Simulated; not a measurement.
# Cu27H5C4N slab: levels of theory, part 2 of 2

The task, for Cu27H5C4N slab: compare levels of theory; the runs are relaxing the atoms and single point.

DFT PBE+D3(BJ), scalar-relativistic, plane waves, PAW, and further levels as typed in the inputs. The steps go on from the part before.

## 4. Single point: r2SCAN+rVV10

It takes the final geometry of step 2.

The input, input.yaml:

```yaml
crystal:
  lattice:
    - [7.668573042, 0.0, 0.0]
    - [3.834286521, 6.6411790651, 0.0]
    - [0.0, 0.0, 22.1742424462]
  atoms:
    - { symbol: Cu, position: [0.1111111111, 0.1111111111, 0.4058763235] }
    - { symbol: Cu, position: [0.4444444444, 0.1111111111, 0.4058763235] }
    - { symbol: Cu, position: [0.7777777778, 0.1111111111, 0.4058763235] }
    - { symbol: Cu, position: [0.1111111111, 0.4444444444, 0.4058763235] }
    - { symbol: Cu, position: [0.4444444444, 0.4444444444, 0.4058763235] }
    - { symbol: Cu, position: [0.7777777778, 0.4444444444, 0.4058763235] }
    - { symbol: Cu, position: [0.1111111111, 0.7777777778, 0.4058763235] }
    - { symbol: Cu, position: [0.4444444444, 0.7777777778, 0.4058763235] }
    - { symbol: Cu, position: [0.7777777778, 0.7777777778, 0.4058763235] }
    - { symbol: Cu, position: [-0.1115781963, 0.2231563926, 0.4967480435] }
    - { symbol: Cu, position: [0.2218369021, 0.2222554337, 0.497547333] }
    - { symbol: Cu, position: [0.5559076642, 0.2222554337, 0.497547333] }
    - { symbol: Cu, position: [-0.110289389, 0.5557215117, 0.4978951074] }
    - { symbol: Cu, position: [0.2218529095, 0.556294181, 0.4986585259] }
    - { symbol: Cu, position: [0.5545678773, 0.5557215117, 0.4978951074] }
    - { symbol: Cu, position: [-0.1110102174, 0.8877012197, 0.4978401627] }
    - { symbol: Cu, position: [0.2233089977, 0.8877012197, 0.4978401627] }
    - { symbol: Cu, position: [0.5557948996, 0.8884102009, 0.4976808419] }
    - { symbol: Cu, position: [-0.0020100263, 0.0040200525, 0.5870560611] }
    - { symbol: Cu, position: [0.3338681198, 0.0004340037, 0.5895040883] }
    - { symbol: Cu, position: [0.6656978765, 0.0004340037, 0.5895040883] }
    - { symbol: Cu, position: [-0.0001832571, 0.3323292422, 0.5893414757] }
    - { symbol: Cu, position: [0.3348286594, 0.3303426813, 0.5890557222] }
    - { symbol: Cu, position: [0.6678540149, 0.3323292422, 0.5893414757] }
    - { symbol: Cu, position: [-0.0016393018, 0.666037151, 0.5909589354] }
    - { symbol: Cu, position: [0.3356021508, 0.666037151, 0.5909589354] }
    - { symbol: Cu, position: [0.6668119484, 0.6663761032, 0.5893787345] }
    - { symbol: "N", position: [0.0366367232, 0.9267265536, 0.7163454052] }
    - { symbol: C, position: [-0.0512503826, 0.8083977204, 0.713878703] }
    - { symbol: C, position: [0.1024252847, 0.6085489192, 0.7122659092] }
    - { symbol: C, position: [0.2890257961, 0.6085489192, 0.7122659092] }
    - { symbol: C, position: [0.2428526622, 0.8083977204, 0.713878703] }
    - { symbol: H, position: [-0.0390948596, 1.0781897193, 0.7095126355] }
    - { symbol: H, position: [-0.2134083939, 0.8740410093, 0.714557458] }
    - { symbol: H, position: [0.0828640024, 0.4779846924, 0.7128124455] }
    - { symbol: H, position: [0.4391513052, 0.4779846924, 0.7128124455] }
    - { symbol: H, position: [0.3393673846, 0.8740410093, 0.714557458] }
scf:
  occupations: { method: gaussian, width: 0.1 }
output:
  forces: true
hamiltonian:
  xc: r2scan
  dispersion: rvv10
kpoints:
  mp_grid: { grid: [4, 4, 1] }
efield:
  axis: 3
  dipole_correction: true
```

Launch:

```sh
> dft run input.yaml --threads 8 --pin off --max-ram 15360MiB --backend cpu --events-out ev --progress --plain --runs-dir out
```

Output (excerpt; [...] marks lines left out):

```text
Warning: RAYON_NUM_THREADS=8 ignored (pool sized by the plan → 8); use --threads N
[...]
Pseudopotentials: kind: paw
Pseudopotential: Cu, paw, valence charge 19, recommended cutoff 500 eV (meta_gga), Cu.paw
Pseudopotential: N, paw, valence charge 5, recommended cutoff 500 eV (meta_gga), N.paw
Pseudopotential: C, paw, valence charge 4, recommended cutoff 500 eV (meta_gga), C.paw
Pseudopotential: H, paw, valence charge 1, recommended cutoff 500 eV (meta_gga), H.paw
Functional definition: r2SCAN+rVV10
[...]
Crystal: 37 atoms, lattice volume = 1129.298 Å³
Basis set: ecut = 500 eV, 28485 PW (Γ), exchange–correlation on 256×256×768 points (64 copies of the dense FFT grid, shifted against one another)
Bands: 307, of which v1, the nominal top of the filled ones, is band 270 counted from 1 (269 counted from 0)
Symmetry: 2 space group operations
[...]
SCF converged after 15 iterations
Free energy (F): -180473.706600 eV
[...]
E sigma→0 (E₀):  -180473.635997 eV
Entropy (-TS):   -0.141206 eV (-3.816 meV/atom)
Fermi energy:    2.223223 eV
Dipole field:    D = 0.053626 V/Å  (p = 0.334675 e·Å, saw-weighted, corrected)
Work function:   Φ+ = 3.6821 eV   Φ− = 4.8712 eV
Levels:          The Fermi level and band energies are counted from a zero that moves with the ramp; work functions are not
[...]
--- Forces (eV/Å), atoms counted from 1 ---
  atom   1  Cu     0.01040065    -0.01577245     0.14982061
  atom   2  Cu     0.00000000    -0.00356253     0.16292851
  atom   3  Cu    -0.01040065    -0.01577245     0.14982061
  atom   4  Cu     0.00586687     0.00571601     0.19192911
  atom   5  Cu    -0.00586687     0.00571601     0.19192911
  atom   6  Cu     0.00000000     0.02051121     0.15791909
  atom   7  Cu     0.00000000    -0.00264579     0.17376227
  atom   8  Cu     0.00065838     0.00137745     0.16474103
[...]
```

Run time: 3 min. Hardware: 8 threads of Arm Neoverse V1, shared host; peak memory 11 GiB.

## 5. Single point: r2SCAN

It takes the final geometry of step 2.

Edit input.yaml of step 4 so:

```diff
@@ -49,3 +49,2 @@
   xc: r2scan
-  dispersion: rvv10
 kpoints:
```

Launch:

```sh
> dft run input.yaml --threads 8 --pin off --max-ram 15360MiB --backend cpu --events-out ev --progress --plain --runs-dir out
```

Output (excerpt; [...] marks lines left out):

```text
Warning: RAYON_NUM_THREADS=8 ignored (pool sized by the plan → 8); use --threads N
[...]
[... 5 set-up lines as earlier in the session ...]
Functional definition: r2SCAN
[...]
Crystal: 37 atoms, lattice volume = 1129.298 Å³
Basis set: ecut = 500 eV, 28485 PW (Γ), exchange–correlation on 240×240×648 points (64 copies of the dense FFT grid, shifted against one another)
Bands: 307, of which v1, the nominal top of the filled ones, is band 270 counted from 1 (269 counted from 0)
[... 1 set-up line as earlier in the session ...]
[...]
SCF converged after 15 iterations
Free energy (F): -180504.524124 eV
[...]
E sigma→0 (E₀):  -180504.453737 eV
Entropy (-TS):   -0.140773 eV (-3.805 meV/atom)
Fermi energy:    2.265449 eV
Dipole field:    D = 0.052540 V/Å  (p = 0.327895 e·Å, saw-weighted, corrected)
Work function:   Φ+ = 3.6364 eV   Φ− = 4.8014 eV
Levels:          The Fermi level and band energies are counted from a zero that moves with the ramp; work functions are not
[...]
--- Forces (eV/Å), atoms counted from 1 ---
  atom   1  Cu     0.01050730    -0.01546805     0.09932234
  atom   2  Cu     0.00000000    -0.00348891     0.11302799
  atom   3  Cu    -0.01050730    -0.01546805     0.09932234
  atom   4  Cu     0.00579747     0.00553989     0.14168086
  atom   5  Cu    -0.00579747     0.00553989     0.14168086
  atom   6  Cu     0.00000000     0.02049884     0.10828880
  atom   7  Cu     0.00000000    -0.00280788     0.12378140
  atom   8  Cu     0.00086288     0.00126558     0.11452980
[...]
```

Run time: 2.5 min. Hardware: 8 threads of Arm Neoverse V1, shared host; peak memory 10 GiB.

## 6. Single point: PBE+D4

It takes the final geometry of step 2.

Edit input.yaml of step 5 so:

```diff
@@ -48,3 +48,4 @@
 hamiltonian:
-  xc: r2scan
+  xc: pbe
+  dispersion: d4
 kpoints:
```

Launch:

```sh
> dft run input.yaml --threads 8 --pin off --max-ram 15360MiB --backend cpu --events-out ev --progress --plain --runs-dir out
```

Output (excerpt; [...] marks lines left out):

```text
Warning: RAYON_NUM_THREADS=8 ignored (pool sized by the plan → 8); use --threads N
[...]
[... 6 set-up lines as earlier in the session ...]
[...]
Crystal: 37 atoms, lattice volume = 1129.298 Å³
Basis set: ecut = 420 eV, 22005 PW (Γ), exchange–correlation on 108×108×300 points (8 copies of the dense FFT grid, shifted against one another)
Bands: 307, of which v1, the nominal top of the filled ones, is band 270 counted from 1 (269 counted from 0)
[... 2 set-up lines as earlier in the session ...]
[...]
SCF converged after 15 iterations
Free energy (F): -180350.152328 eV
[...]
E sigma→0 (E₀):  -180350.079879 eV
Entropy (-TS):   -0.144897 eV (-3.916 meV/atom)
Fermi energy:    2.331128 eV
Dipole field:    D = 0.049720 V/Å  (p = 0.310296 e·Å, saw-weighted, corrected)
Work function:   Φ+ = 3.6609 eV   Φ− = 4.7634 eV
Levels:          The Fermi level and band energies are counted from a zero that moves with the ramp; work functions are not
[...]
--- Forces (eV/Å), atoms counted from 1 ---
  atom   1  Cu     0.01146873    -0.01848908    -0.00634006
  atom   2  Cu     0.00000000    -0.00470246     0.01041086
  atom   3  Cu    -0.01146873    -0.01848908    -0.00634006
  atom   4  Cu     0.00939497     0.00856155     0.04037247
  atom   5  Cu    -0.00939497     0.00856155     0.04037247
  atom   6  Cu     0.00000000     0.02387173     0.00294395
  atom   7  Cu     0.00000000    -0.00520298     0.02554701
  atom   8  Cu    -0.00041636     0.00121226     0.01133024
[...]
```

Run time: 76 s. Hardware: 8 threads of Arm Neoverse V1, shared host; peak memory 8.3 GiB.

## 7. The runs side by side

What follows sums up all 2 parts.

| step | level | energy (eV) | gap on the mesh (eV) | time |
| --- | --- | --- | --- | --- |
| 2 | PBE+D3(BJ) | -180349.692 | 0.00 | 28 min |
| 3 | PBE | -180338.165 | n/a | 81 s |
| 4 | r2SCAN+rVV10 | -180473.636 | n/a | 3 min |
| 5 | r2SCAN | -180504.454 | n/a | 2.5 min |
| 6 | PBE+D4 | -180350.080 | n/a | 76 s |

Totals of different systems or levels have different zeros; only balanced differences at one level mean anything.

What this shows: Spin polarisation is off in the runs that give these values; a magnetic solution could lie lower.
